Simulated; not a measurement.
# ZrSeS: what a guessed cell relaxes into, part 2 of 4

Where does this trial cell of ZrSeS go when cell and atoms are let free?

DFT PBE, scalar-relativistic, plane waves, PAW.

**3. Rough relaxation on the coarse mesh**

File input.yaml:

```yaml
crystal:
  lattice:
    - [3.08629354, 0.0, 0.0]
    - [0.0, 4.65179438, 0.0]
    - [0.0, 0.0, 5.06153302]
  atoms:
    - { symbol: Zr, position: [0.5, 0.0, 0.5] }
    - { symbol: Se, position: [0.0, 0.5, 0.5] }
    - { symbol: S, position: [0.5, 0.5, 0.5] }
basis:
  ecutwfc: 420
kpoints:
  mp_grid: { grid: [6, 4, 4] }
hamiltonian:
  xc: pbe
scf:
  occupations: { method: gaussian, width: 0.1 }
  lower_state_search: "off"
output:
  forces: true
  stress: true
  eigenvalues: true
relax:
  adjacent_minimum: "off"
  f_tol: 0.04
  max_steps: 70
  cell: { stress_tol: 0.4 }
```

Launch:

```bash
dft run input.yaml --threads 1 --pin off --max-ram 2560MiB --backend cpu --events-out ev --progress --plain --runs-dir out
```

Log:

```text
Warning: RAYON_NUM_THREADS=1 ignored (pool sized by the plan → 1); use --threads N
Engine: dft, x86_64-unknown-linux-gnu
Pseudopotentials: kind: paw
Pseudopotential: Zr, paw, valence charge 12, recommended cutoff 420 eV (normal), Zr.paw
Pseudopotential: Se, paw, valence charge 16, recommended cutoff 420 eV (normal), Se.paw
Pseudopotential: S, paw, valence charge 6, recommended cutoff 420 eV (normal), S.paw
Functional definition: PBE
  parameter kappa = 0.804
  parameter beta = 0.06672455060314922
  exchange = pbe_x(kappa = kappa, mu = beta*pi^2/3)
  correlation = pbe_c(beta = beta)
Crystal: 3 atoms, lattice volume = 72.667 Å³
Basis set: ecut = 420 eV, 1445 PW (Γ), exchange–correlation on 48×64×72 points (8 copies of the dense FFT grid, shifted against one another)
Bands: 21, of which v1, the nominal top of the filled ones, is band 17 counted from 1 (16 counted from 0)
Symmetry: 8 space group operations
Space group: Pmmm (ITA 47), of the structure as read, at distance tolerance 4.2e-5 Å
k-points: 36 of 96
Non-local potential: Zr, projectors of the file, l = 0: 3, l = 1: 2, l = 2: 2, l = 3: 2
Non-local potential: Se, projectors of the file, l = 0: 2, l = 1: 2, l = 2: 3, l = 3: 1
Non-local potential: S, projectors of the file, l = 0: 2, l = 1: 2, l = 2: 2
PAW form: soft (Blöchl's): semilocal exchange-correlation on the pseudo side does not see the compensation charge
PAW one-centre angular grid: Zr, 590 points (default); XC on 64 Gauss nodes
PAW one-centre angular grid: Se, 590 points (default); XC on 64 Gauss nodes
PAW one-centre angular grid: S, 110 points (default); XC on 64 Gauss nodes
Initial density: superposition of atomic densities (neutral atoms: chi_scale 0, normalization atom), corrected by the library's trained network
Initial wavefunctions: pseudopotential atomic-orbital guess
Functional: x = pbe(κ = 0.804, μ = 0.2195149727645171), c = pbe(β = 0.06672455060314922)
SCF iter   1: F=—  HF=-10529.880127 eV  |F-HF|=—  |Δ(HF+E_count)|=         —  Δρ=2.14e-2  dr2=5.70e-1  ethr=1.77e-3  ⟨swp⟩=6.3  Hψ=3953  notcnv=0
preconditioner: auto → LDOS  [metal: Δε(μ)=0.054 eV  Ē_g=8.059 eV  σ=0.100 eV  W_gap=0.29  n_scr=14 (ndim 8)  ℏωp=16.1 eV  f_vac=0.251  D(μ)=2.50/eV (n_scr^D=20)  β→1.0]
SCF iter   2: F=—  HF=-10529.692031 eV  |F-HF|=—  |Δ(HF+E_count)|=   1.88e-1  Δρ=8.48e-3  dr2=3.98e-2  ethr=1.68e-3  ⟨swp⟩=2.7  Hψ=1477  notcnv=0  defer=6
SCF iter   3: F=—  HF=-10529.691095 eV  |F-HF|=—  |Δ(HF+E_count)|=   9.37e-4  Δρ=2.46e-3  dr2=6.38e-3  ethr=1.17e-4  ⟨swp⟩=2.0  Hψ=1309  notcnv=0  defer=6
SCF iter   4: F=—  HF=-10529.689932 eV  |F-HF|=—  |Δ(HF+E_count)|=   1.16e-3  Δρ=7.98e-4  dr2=9.07e-4  ethr=1.88e-5  ⟨swp⟩=2.9  Hψ=1320  notcnv=0  defer=6
SCF iter   5: F=—  HF=-10529.689715 eV  |F-HF|=—  |Δ(HF+E_count)|=   2.18e-4  Δρ=1.41e-4  dr2=2.51e-5  ethr=2.67e-6  ⟨swp⟩=2.0  Hψ=1016  notcnv=0  defer=6
SCF iter   6: F=—  HF=-10529.689823 eV  |F-HF|=—  |Δ(HF+E_count)|=   1.08e-4  Δρ=3.96e-5  dr2=1.48e-6  ethr=7.37e-8  ⟨swp⟩=2.0  Hψ=1368  notcnv=0  defer=6
SCF iter   7: F=—  HF=-10529.689823 eV  |F-HF|=—  |Δ(HF+E_count)|=   2.82e-7  Δρ=1.39e-5  dr2=1.23e-7  ethr=4.34e-9  ⟨swp⟩=2.0  Hψ=1364  notcnv=0  defer=6
SCF iter   8: F=-10529.689823 eV  HF=-10529.689823 eV  |F-HF|=4.11e-9  |Δ(HF+E_count)|=   1.37e-7  Δρ=3.21e-6  dr2=9.13e-9  ethr=2.94e-10  ⟨swp⟩=7.2  Hψ=3296  notcnv=0
SCF 1 converged in 8 iterations: F = -10529.689823 eV  dr2 = 9.13e-9
relax step   1: F+E_penalty+E_count = -10529.68982301 eV  Δ(F+E_penalty+E_count) = +0.000e0 eV  max|allowed force component| = 2.314e-29 eV/Å  Δτ_max = 0.0000 Å  P = +119.382 GPa  Ω = 72.667 Å³  (8 SCF iters, dr2 threshold 1.00e-7 eV, accepted)
Crystal: 3 atoms, lattice volume = 76.463 Å³
Basis set: ecut = 420 eV, 1517 PW (Γ), exchange–correlation on 48×64×72 points (8 copies of the dense FFT grid, shifted against one another)
Initial density: handed on by an earlier stage of this run
Initial wavefunctions: those handed on with the density
iter 1 solved again at ethr=6.93e-4 eV; its pass at ethr=3.10e-3 eV (dr2=2.36e-1 eV) is discarded
SCF iter   1: F=—  HF=-10536.213488 eV  |F-HF|=—  |Δ(HF+E_count)|=         —  Δρ=1.29e-2  dr2=2.42e-1  ethr=6.93e-4  ⟨swp⟩=1.0  Hψ=4542  notcnv=0
preconditioner: auto → LDOS  [metal: Δε(μ)=0.048 eV  Ē_g=7.162 eV  σ=0.100 eV  W_gap=0.26  n_scr=18 (ndim 8)  ℏωp=15.3 eV  f_vac=0.180  D(μ)=2.61/eV (n_scr^D=20)  β→1.0]
SCF iter   2: F=—  HF=-10536.165150 eV  |F-HF|=—  |Δ(HF+E_count)|=   4.83e-2  Δρ=5.59e-3  dr2=2.76e-2  ethr=6.93e-4  ⟨swp⟩=3.8  Hψ=1558  notcnv=0
SCF iter   3: F=—  HF=-10536.159669 eV  |F-HF|=—  |Δ(HF+E_count)|=   5.48e-3  Δρ=1.36e-3  dr2=3.17e-3  ethr=8.10e-5  ⟨swp⟩=2.0  Hψ=1654  notcnv=0  defer=3
SCF iter   4: F=—  HF=-10536.159216 eV  |F-HF|=—  |Δ(HF+E_count)|=   4.53e-4  Δρ=4.67e-4  dr2=3.42e-4  ethr=9.33e-6  ⟨swp⟩=2.0  Hψ=1374  notcnv=0  defer=3
SCF iter   5: F=—  HF=-10536.159195 eV  |F-HF|=—  |Δ(HF+E_count)|=   2.12e-5  Δρ=1.37e-4  dr2=3.11e-5  ethr=1.01e-6  ⟨swp⟩=2.0  Hψ=1342  notcnv=0  defer=3
SCF iter   6: F=—  HF=-10536.159314 eV  |F-HF|=—  |Δ(HF+E_count)|=   1.20e-4  Δρ=6.87e-5  dr2=8.82e-6  ethr=9.15e-8  ⟨swp⟩=2.0  Hψ=1359  notcnv=0  defer=3
SCF iter   7: F=—  HF=-10536.159317 eV  |F-HF|=—  |Δ(HF+E_count)|=   2.68e-6  Δρ=2.67e-5  dr2=5.80e-7  ethr=2.59e-8  ⟨swp⟩=2.7  Hψ=1258  notcnv=0  defer=3
SCF iter   8: F=-10536.159318 eV  HF=-10536.159318 eV  |F-HF|=1.32e-8  |Δ(HF+E_count)|=   4.16e-7  Δρ=7.68e-6  dr2=4.61e-8  ethr=8.82e-10  ⟨swp⟩=6.7  Hψ=3593  notcnv=0
SCF 2 converged in 8 iterations: F = -10536.159318 eV  dr2 = 4.61e-8
relax step   2: F+E_penalty+E_count = -10536.15931758 eV  Δ(F+E_penalty+E_count) = -6.469e0 eV  max|allowed force component| = 1.578e-30 eV/Å  Δτ_max = 0.0000 Å  P = +88.763 GPa  Ω = 76.463 Å³  energy of the carried Pulay correction = -1.176e-3 eV  (8 SCF iters, dr2 threshold 3.00e-7 eV, accepted)
Crystal: 3 atoms, lattice volume = 80.358 Å³
Basis set: ecut = 420 eV, 1585 PW (Γ), exchange–correlation on 48×64×72 points (8 copies of the dense FFT grid, shifted against one another)
iter 1 solved again at ethr=6.54e-4 eV; its pass at ethr=3.10e-3 eV (dr2=2.22e-1 eV) is discarded
SCF iter   1: F=—  HF=-10541.043060 eV  |F-HF|=—  |Δ(HF+E_count)|=         —  Δρ=1.21e-2  dr2=2.29e-1  ethr=6.54e-4  ⟨swp⟩=1.3  Hψ=4561  notcnv=0
preconditioner: auto → LDOS  [metal: Δε(μ)=0.019 eV  Ē_g=6.842 eV  σ=0.100 eV  W_gap=0.10  n_scr=18 (ndim 8)  ℏωp=14.9 eV  f_vac=0.179  D(μ)=4.15/eV (n_scr^D=38)  β→1.0]
SCF iter   2: F=—  HF=-10540.993218 eV  |F-HF|=—  |Δ(HF+E_count)|=   4.98e-2  Δρ=5.28e-3  dr2=1.95e-2  ethr=6.54e-4  ⟨swp⟩=2.9  Hψ=1245  notcnv=0
SCF iter   3: F=—  HF=-10540.991463 eV  |F-HF|=—  |Δ(HF+E_count)|=   1.75e-3  Δρ=1.25e-3  dr2=2.74e-3  ethr=5.74e-5  ⟨swp⟩=2.0  Hψ=1471  notcnv=0
SCF iter   4: F=—  HF=-10540.991367 eV  |F-HF|=—  |Δ(HF+E_count)|=   9.59e-5  Δρ=5.91e-4  dr2=9.23e-4  ethr=8.06e-6  ⟨swp⟩=2.0  Hψ=1383  notcnv=0
SCF iter   5: F=—  HF=-10540.991189 eV  |F-HF|=—  |Δ(HF+E_count)|=   1.77e-4  Δρ=1.73e-4  dr2=5.56e-5  ethr=2.71e-6  ⟨swp⟩=2.0  Hψ=1364  notcnv=0
SCF iter   6: F=—  HF=-10540.991329 eV  |F-HF|=—  |Δ(HF+E_count)|=   1.39e-4  Δρ=5.98e-5  dr2=4.00e-6  ethr=1.63e-7  ⟨swp⟩=2.9  Hψ=1407  notcnv=0
SCF iter   7: F=—  HF=-10540.991332 eV  |F-HF|=—  |Δ(HF+E_count)|=   3.50e-6  Δρ=2.20e-5  dr2=4.50e-7  ethr=1.18e-8  ⟨swp⟩=2.8  Hψ=1396  notcnv=0
SCF iter   8: F=-10540.991333 eV  HF=-10540.991333 eV  |F-HF|=1.16e-8  |Δ(HF+E_count)|=   2.92e-7  Δρ=7.57e-6  dr2=4.11e-8  ethr=8.82e-10  ⟨swp⟩=7.2  Hψ=3582  notcnv=0
SCF 3 converged in 8 iterations: F = -10540.991333 eV  dr2 = 4.11e-8
relax step   3: F+E_penalty+E_count = -10540.99133273 eV  Δ(F+E_penalty+E_count) = -4.832e0 eV  max|allowed force component| = 8.415e-30 eV/Å  Δτ_max = 0.0000 Å  P = +65.802 GPa  Ω = 80.358 Å³  energy of the carried Pulay correction = -2.328e-3 eV  (8 SCF iters, dr2 threshold 3.00e-7 eV, accepted)
[... from here on, the SCF cycles and remarks between the steps are left out ...]
relax step   4: F+E_penalty+E_count = -10544.57201369 eV  Δ(F+E_penalty+E_count) = -3.581e0 eV  max|allowed force component| = 1.788e-29 eV/Å  Δτ_max = 0.0000 Å  P = +47.667 GPa  Ω = 84.246 Å³  energy of the carried Pulay correction = -3.424e-3 eV  (8 SCF iters, dr2 threshold 3.00e-7 eV, accepted)
relax step   5: F+E_penalty+E_count = -10547.16701942 eV  Δ(F+E_penalty+E_count) = -2.595e0 eV  max|allowed force component| = 1.703e-29 eV/Å  Δτ_max = 0.0000 Å  P = +33.733 GPa  Ω = 88.090 Å³  energy of the carried Pulay correction = -4.462e-3 eV  (8 SCF iters, dr2 threshold 3.00e-7 eV, accepted)
relax step   6: F+E_penalty+E_count = -10549.16981114 eV  Δ(F+E_penalty+E_count) = -2.003e0 eV  max|allowed force component| = 1.012e-29 eV/Å  Δτ_max = 0.0000 Å  P = +21.313 GPa  Ω = 91.756 Å³  energy of the carried Pulay correction = -5.493e-3 eV  (8 SCF iters, dr2 threshold 3.00e-7 eV, accepted)
relax step   7: F+E_penalty+E_count = -10550.47338083 eV  Δ(F+E_penalty+E_count) = -1.304e0 eV  max|allowed force component| = 8.217e-30 eV/Å  Δτ_max = 0.0000 Å  P = +14.742 GPa  Ω = 94.641 Å³  energy of the carried Pulay correction = -6.227e-3 eV  (8 SCF iters, dr2 threshold 3.00e-7 eV, accepted)
relax step   8: F+E_penalty+E_count = -10551.48039712 eV  Δ(F+E_penalty+E_count) = -1.007e0 eV  max|allowed force component| = 0.000e0 eV/Å  Δτ_max = 0.0000 Å  P = +10.689 GPa  Ω = 97.080 Å³  energy of the carried Pulay correction = -6.830e-3 eV  (9 SCF iters, dr2 threshold 3.00e-7 eV, accepted)
relax step   9: F+E_penalty+E_count = -10552.24873370 eV  Δ(F+E_penalty+E_count) = -7.683e-1 eV  max|allowed force component| = 8.283e-30 eV/Å  Δτ_max = 0.0000 Å  P = +6.775 GPa  Ω = 98.854 Å³  energy of the carried Pulay correction = -7.263e-3 eV  (8 SCF iters, dr2 threshold 3.00e-7 eV, accepted)
relax step  10: F+E_penalty+E_count = -10552.76171982 eV  Δ(F+E_penalty+E_count) = -5.130e-1 eV  max|allowed force component| = 7.889e-31 eV/Å  Δτ_max = 0.0000 Å  P = +3.771 GPa  Ω = 99.417 Å³  energy of the carried Pulay correction = -7.432e-3 eV  (8 SCF iters, dr2 threshold 3.00e-7 eV, accepted)
relax step  11: F+E_penalty+E_count = -10553.11847932 eV  Δ(F+E_penalty+E_count) = -3.568e-1 eV  max|allowed force component| = 5.177e-31 eV/Å  Δτ_max = 0.0000 Å  P = +0.458 GPa  Ω = 97.019 Å³  energy of the carried Pulay correction = -6.987e-3 eV  (8 SCF iters, dr2 threshold 3.00e-7 eV, accepted)
relax step  12: F+E_penalty+E_count = -10553.29528562 eV  Δ(F+E_penalty+E_count) = -1.768e-1 eV  max|allowed force component| = 3.155e-30 eV/Å  Δτ_max = 0.0000 Å  P = -0.917 GPa  Ω = 92.747 Å³  energy of the carried Pulay correction = -6.072e-3 eV  (8 SCF iters, dr2 threshold 3.00e-7 eV, accepted)
relax step  13: F+E_penalty+E_count = -10553.45288993 eV  Δ(F+E_penalty+E_count) = -1.576e-1 eV  max|allowed force component| = 5.916e-31 eV/Å  Δτ_max = 0.0000 Å  P = -1.279 GPa  Ω = 87.846 Å³  energy of the carried Pulay correction = -4.935e-3 eV  (7 SCF iters, dr2 threshold 3.00e-7 eV, accepted)
relax step  14: F+E_penalty+E_count = -10553.61390360 eV  Δ(F+E_penalty+E_count) = -1.610e-1 eV  max|allowed force component| = 4.339e-30 eV/Å  Δτ_max = 0.0000 Å  P = -1.282 GPa  Ω = 82.707 Å³  energy of the carried Pulay correction = -3.653e-3 eV  (7 SCF iters, dr2 threshold 3.00e-7 eV, accepted)
relax step  15: F+E_penalty+E_count = -10553.73317093 eV  Δ(F+E_penalty+E_count) = -1.193e-1 eV  max|allowed force component| = 6.837e-30 eV/Å  Δτ_max = 0.0000 Å  P = -0.659 GPa  Ω = 77.674 Å³  energy of the carried Pulay correction = -2.310e-3 eV  (9 SCF iters, dr2 threshold 3.00e-7 eV, accepted)
relax step  16: F+E_penalty+E_count = -10553.74648937 eV  Δ(F+E_penalty+E_count) = -1.332e-2 eV  max|allowed force component| = 4.207e-30 eV/Å  Δτ_max = 0.0000 Å  P = -0.362 GPa  Ω = 76.709 Å³  energy of the carried Pulay correction = -2.037e-3 eV  (8 SCF iters, dr2 threshold 3.00e-7 eV, accepted)
relax step  17: F+E_penalty+E_count = -10553.81976440 eV  Δ(F+E_penalty+E_count) = -7.328e-2 eV  max|allowed force component| = 1.788e-29 eV/Å  Δτ_max = 0.0000 Å  P = +0.517 GPa  Ω = 71.827 Å³  energy of the carried Pulay correction = -6.184e-4 eV  (8 SCF iters, dr2 threshold 3.00e-7 eV, accepted)
relax step  18: F+E_penalty+E_count = -10553.81864593 eV  Δ(F+E_penalty+E_count) = +1.118e-3 eV  max|allowed force component| = 4.470e-30 eV/Å  Δτ_max = 0.0000 Å  P = -0.252 GPa  Ω = 72.084 Å³  energy of the carried Pulay correction = -7.125e-4 eV  (6 SCF iters, dr2 threshold 3.00e-7 eV, rejected (line search))
relax step  19: F+E_penalty+E_count = -10553.82024638 eV  Δ(F+E_penalty+E_count) = -4.820e-4 eV  max|allowed force component| = 1.683e-29 eV/Å  Δτ_max = 0.0000 Å  P = -0.071 GPa  Ω = 72.288 Å³  energy of the carried Pulay correction = -7.666e-4 eV  (8 SCF iters, accepted)
relax step  20: F+E_penalty+E_count = -10554.33096774 eV  Δ(F+E_penalty+E_count) = -5.107e-1 eV  max|allowed force component| = 1.052e-30 eV/Å  Δτ_max = 0.0000 Å  P = +5.281 GPa  Ω = 72.288 Å³  stress off target by 1.48e1 GPa  SCF on the basis re-selected at this cell (its energy is not comparable with the rows above)  (9 SCF iters)
relax step  21: F+E_penalty+E_count = -10554.42384831 eV  Δ(F+E_penalty+E_count) = -9.288e-2 eV  max|allowed force component| = 8.283e-30 eV/Å  Δτ_max = 0.0000 Å  P = +3.732 GPa  Ω = 73.374 Å³  energy of the carried Pulay correction = -1.044e-4 eV  (6 SCF iters, dr2 threshold 3.00e-7 eV, accepted)
relax step  22: F+E_penalty+E_count = -10554.51137956 eV  Δ(F+E_penalty+E_count) = -8.753e-2 eV  max|allowed force component| = 8.020e-30 eV/Å  Δτ_max = 0.0000 Å  P = +1.950 GPa  Ω = 75.279 Å³  energy of the carried Pulay correction = -2.717e-4 eV  (7 SCF iters, dr2 threshold 3.00e-7 eV, accepted)
relax step  23: F+E_penalty+E_count = -10554.56731059 eV  Δ(F+E_penalty+E_count) = -5.593e-2 eV  max|allowed force component| = 1.630e-29 eV/Å  Δτ_max = 0.0000 Å  P = +0.569 GPa  Ω = 77.660 Å³  energy of the carried Pulay correction = -4.688e-4 eV  (8 SCF iters, dr2 threshold 3.00e-7 eV, accepted)
relax step  24: F+E_penalty+E_count = -10554.57789673 eV  Δ(F+E_penalty+E_count) = -1.059e-2 eV  max|allowed force component| = 5.259e-30 eV/Å  Δτ_max = 0.0000 Å  P = -0.192 GPa  Ω = 81.022 Å³  energy of the carried Pulay correction = -7.106e-4 eV  (9 SCF iters, dr2 threshold 3.00e-7 eV, accepted)
relax step  25: F+E_penalty+E_count = -10554.58390235 eV  Δ(F+E_penalty+E_count) = -6.006e-3 eV  max|allowed force component| = 5.022e-29 eV/Å  Δτ_max = 0.0000 Å  P = -0.056 GPa  Ω = 79.816 Å³  energy of the carried Pulay correction = -6.334e-4 eV  (7 SCF iters, dr2 threshold 3.00e-7 eV, accepted)
Basis set: ecut = 420 eV, 1551 PW (Γ), exchange–correlation on 72×72×48 points (8 copies of the dense FFT grid, shifted against one another)
iter 1 solved again at ethr=7.46e-8 eV; its pass at ethr=3.10e-3 eV (dr2=2.54e-5 eV) is discarded
SCF iter   1: F=—  HF=-10554.581239 eV  |F-HF|=—  |Δ(HF+E_count)|=         —  Δρ=7.27e-4  dr2=1.13e-5  ethr=7.46e-8  ⟨swp⟩=3.0  Hψ=5575  notcnv=0
preconditioner: auto → LDOS  [metal: Δε(μ)=0.010 eV  Ē_g=6.808 eV  σ=0.100 eV  W_gap=0.06  n_scr=18 (ndim 8)  ℏωp=16.6 eV  f_vac=0.026  D(μ)=4.33/eV (n_scr^D=42)  β→1.0]
SCF iter   2: F=—  HF=-10554.584796 eV  |F-HF|=—  |Δ(HF+E_count)|=   3.56e-3  Δρ=3.13e-5  dr2=8.03e-7  ethr=3.33e-8  ⟨swp⟩=2.0  Hψ=1016  notcnv=0
SCF iter   3: F=—  HF=-10554.584796 eV  |F-HF|=—  |Δ(HF+E_count)|=   6.87e-7  Δρ=1.55e-5  dr2=2.71e-7  ethr=2.36e-9  ⟨swp⟩=2.0  Hψ=1051  notcnv=0
SCF iter   4: F=—  HF=-10554.584796 eV  |F-HF|=—  |Δ(HF+E_count)|=   1.67e-8  Δρ=9.42e-6  dr2=4.41e-8  ethr=7.96e-10  ⟨swp⟩=2.2  Hψ=1042  notcnv=0
SCF iter   5: F=—  HF=-10554.584796 eV  |F-HF|=—  |Δ(HF+E_count)|=   5.02e-8  Δρ=4.85e-6  dr2=1.36e-8  ethr=1.30e-10  ⟨swp⟩=2.5  Hψ=1209  notcnv=0
SCF iter   6: F=-10554.584796 eV  HF=-10554.584796 eV  |F-HF|=1.88e-9  |Δ(HF+E_count)|=   9.34e-9  Δρ=2.05e-6  dr2=1.82e-9  ethr=5.65e-12  ⟨swp⟩=2.8  Hψ=3032  notcnv=0
SCF 26 converged in 6 iterations: F = -10554.584796 eV  dr2 = 1.82e-9
relax step  26: F+E_penalty+E_count = -10554.58479583 eV  Δ(F+E_penalty+E_count) = -8.935e-4 eV  max|allowed force component| = 1.630e-29 eV/Å  Δτ_max = 0.0000 Å  P = -0.047 GPa  Ω = 79.816 Å³  stress off target by 2.72e-1 GPa  SCF on the basis re-selected at this cell (its energy is not comparable with the rows above)  (6 SCF iters)
basis re-selected at this cell: Δ(F+E_penalty+E_count) = -8.935e-4 eV, ΔP = +0.008 GPa vs the last step (what re-selecting the basis moved, of the pressure what is left beyond the Pulay correction that the steps carried, after the strain that the cell walked since its last selection, with what the two solves' SCF thresholds leave and, on support functions, any second-order correction that the steps lacked; it is no measure of the basis error at this ecutwfc). The dense FFT grid was sized anew with the basis: this SCF ran on 36×36×24 points, the steps before it on 32×36×24, so part of this shift can come from that change (see relax.cell in the input reference). This SCF's stress stands 2.72e-1 GPa from its target on what of the cell is left free (relax.cell.stress_tol is 4.00e-1 GPa) and its largest allowed force component is 1.63e-29 eV/Å (relax.f_tol is 4.00e-2 eV/Å): within both
SCF converged after 6 iterations
Free energy (F): -10554.584796 eV
Harris-Foulkes:  -10554.584796 eV  (|F-HF|=1.88e-9)
Internal energy: -10554.563149 eV  (E = F + TS)
E sigma→0 (E₀):  -10554.573972 eV
Entropy (-TS):   -0.021647 eV (-7.216 meV/atom)
Fermi energy:    7.969705 eV
--- Per-component energies (eV) ---
  E_band       = -564.785427
  E_kinetic    = 554.815523
  E_local      = -3677.421164  (includes V_loc(G=0)·N_el)
  E_nonlocal   = -484.971585
  E_hartree    = 1642.204877
  E_xc         = -360.641387
  E_vxc        = -373.401344  (∫ρ·V_xc dr)
  E_paw        = -5466.543451  (= ΣΔE_a)
  E_vpaw       = 131.784168  (= ΣTr[D̂ρ^β])
  E_aug_tail   = -0.000567  (compensation charges beyond the density's cutoff)
  E_ewald      = -2762.005396
  E_smearing   = -0.021647  (= −TS)
  E_closure    = 0.000000  (closes the sum)
  Σ components = -10554.584796   (vs F -10554.584796, Δ=0.00e0)
--- Forces (eV/Å), atoms counted from 1 ---
  atom   1  Zr    -0.00000000     0.00000000     0.00000000
  atom   2  Se     0.00000000    -0.00000000     0.00000000
  atom   3  S     -0.00000000     0.00000000     0.00000000
  max |Σ_I F_I| component: 2.68e-29 eV/Å
--- Stress (GPa, compression-positive) ---
        0.037773      -0.000000      -0.000000
       -0.000000      -0.272166       0.000000
       -0.000000       0.000000       0.091966
  P = ⅓ Tr σ = -0.0475 GPa (-0.475 kbar)
--- Band table (eV; the first three rows and the last of 36) ---
  k-point 0: bands = ["-41.7776", "-40.2931", "-40.2535", "-40.2372", "-40.1098", "-40.1085", "-19.9637", "-19.8917", "-19.3709", "-7.0390", "-3.8721", "1.4090", "3.8812", "5.9107", "6.6269", "6.9799", "7.6178", "7.8401", "9.6180", "9.9684", "10.4075"]
  k-point 1: bands = ["-41.7547", "-40.2922", "-40.2542", "-40.2371", "-40.1092", "-40.1078", "-19.9379", "-19.8642", "-19.6228", "-6.6546", "-3.4855", "1.7660", "4.2486", "4.2600", "6.9672", "7.1513", "7.9190", "7.9864", "8.3509", "8.5732", "8.6624"]
  k-point 2: bands = ["-41.7315", "-40.2914", "-40.2548", "-40.2371", "-40.1099", "-40.1058", "-19.9120", "-19.8649", "-19.8366", "-6.1972", "-3.0154", "2.1950", "2.5650", "4.8002", "5.4672", "6.9700", "7.4062", "7.4327", "8.2604", "8.8891", "11.0267"]
  k-point 35: bands = ["-41.7310", "-40.2914", "-40.2548", "-40.2371", "-40.1099", "-40.1058", "-19.9125", "-19.8738", "-19.8634", "-4.7237", "-4.6163", "2.6244", "2.7768", "4.0783", "5.4981", "5.7423", "6.9990", "7.2391", "9.3614", "9.9570", "10.2902"]
--- Relaxed structure (24 steps of the walk, 23 accepted, 2 SCFs on fresh bases) ---
  F+E_penalty+E_count = -10554.58479583 eV   max|allowed force component| = 1.630e-29 eV/Å   (the final SCF, on the basis selected at the relaxed cell)
  cell:  # Å, volume = 79.8159 Å³
    - [5.175226878785597, 2.550129913067087e-32, -5.264293825005933e-17]
    - [3.743024383038946e-32, 4.833271782158436, -1.6873392219620394e-32]
    - [-8.633461683702853e-17, -1.8359631768380034e-32, 3.1909406761426333]
  atoms:
    - { symbol: Zr, position: [0.49999999999999994, -1.531627930022072e-35, 0.49999999999999994] }
    - { symbol: Se, position: [1.5407439555097887e-33, 0.49999999999999994, 0.49999999999999994] }
    - { symbol: S, position: [0.49999999999999994, 0.49999999999999994, 0.49999999999999994] }
```

It took 3.2 min on 1 thread of AMD EPYC (Zen 3), shared host; peak memory 0.42 GiB.

Relaxation path:

| step | E - E(step 1) (eV/cell) | largest force component (eV/Å) | pressure (GPa) | volume (Å³) |
| --- | --- | --- | --- | --- |
| 1 | 0.0000 | 0.0000 | 119.38 | 72.67 |
| 2 | -6.4695 | 0.0000 | 88.76 | 76.46 |
| 3 | -11.3015 | 0.0000 | 65.80 | 80.36 |
| 4 | -14.8822 | 0.0000 | 47.67 | 84.25 |
| 5 | -17.4772 | 0.0000 | 33.73 | 88.09 |
| 6 | -19.4800 | 0.0000 | 21.31 | 91.76 |
| 7 | -20.7836 | 0.0000 | 14.74 | 94.64 |
| 8 | -21.7906 | 0.0000 | 10.69 | 97.08 |
| 9 | -22.5589 | 0.0000 | 6.78 | 98.85 |
| 10 | -23.0719 | 0.0000 | 3.77 | 99.42 |
| 11 | -23.4287 | 0.0000 | 0.46 | 97.02 |
| 12 | -23.6055 | 0.0000 | -0.92 | 92.75 |
| 13 | -23.7631 | 0.0000 | -1.28 | 87.85 |
| 14 | -23.9241 | 0.0000 | -1.28 | 82.71 |
| 15 | -24.0433 | 0.0000 | -0.66 | 77.67 |
| 16 | -24.0567 | 0.0000 | -0.36 | 76.71 |
| 17 | -24.1299 | 0.0000 | 0.52 | 71.83 |
| 18 | -24.1288 | 0.0000 | -0.25 | 72.08 |
| 19 | -24.1304 | 0.0000 | -0.07 | 72.29 |
| 20 | -24.6411 | 0.0000 | 5.28 | 72.29 |
| 21 | -24.7340 | 0.0000 | 3.73 | 73.37 |
| 22 | -24.8216 | 0.0000 | 1.95 | 75.28 |
| 23 | -24.8775 | 0.0000 | 0.57 | 77.66 |
| 24 | -24.8881 | 0.0000 | -0.19 | 81.02 |
| 25 | -24.8941 | 0.0000 | -0.06 | 79.82 |
| 26 | -24.8950 | 0.0000 | -0.05 | 79.82 |

Step 1 is the start. Steps 20, 26 each repeat the geometry before them on a plane-wave basis chosen anew, so the energy can jump there without any move. Step 18 was tried and not accepted.

|  | before | after | change |
| --- | --- | --- | --- |
| a (Å) | 3.086 | 5.175 | +67.7 % |
| b (Å) | 4.652 | 4.833 | +3.9 % |
| c (Å) | 5.062 | 3.191 | -37.0 % |
| volume (Å³/atom) | 24.22 | 26.61 | +9.8 % |
| shortest distance (Å) | 1.543 | 2.417 | +56.6 % |
| space group (0.01 Å) | Pmmm | Pmmm | same |

Forces and stress were held to the start's 8 operations: a distortion of lower symmetry was not tested.

[end of part 2 of 4]
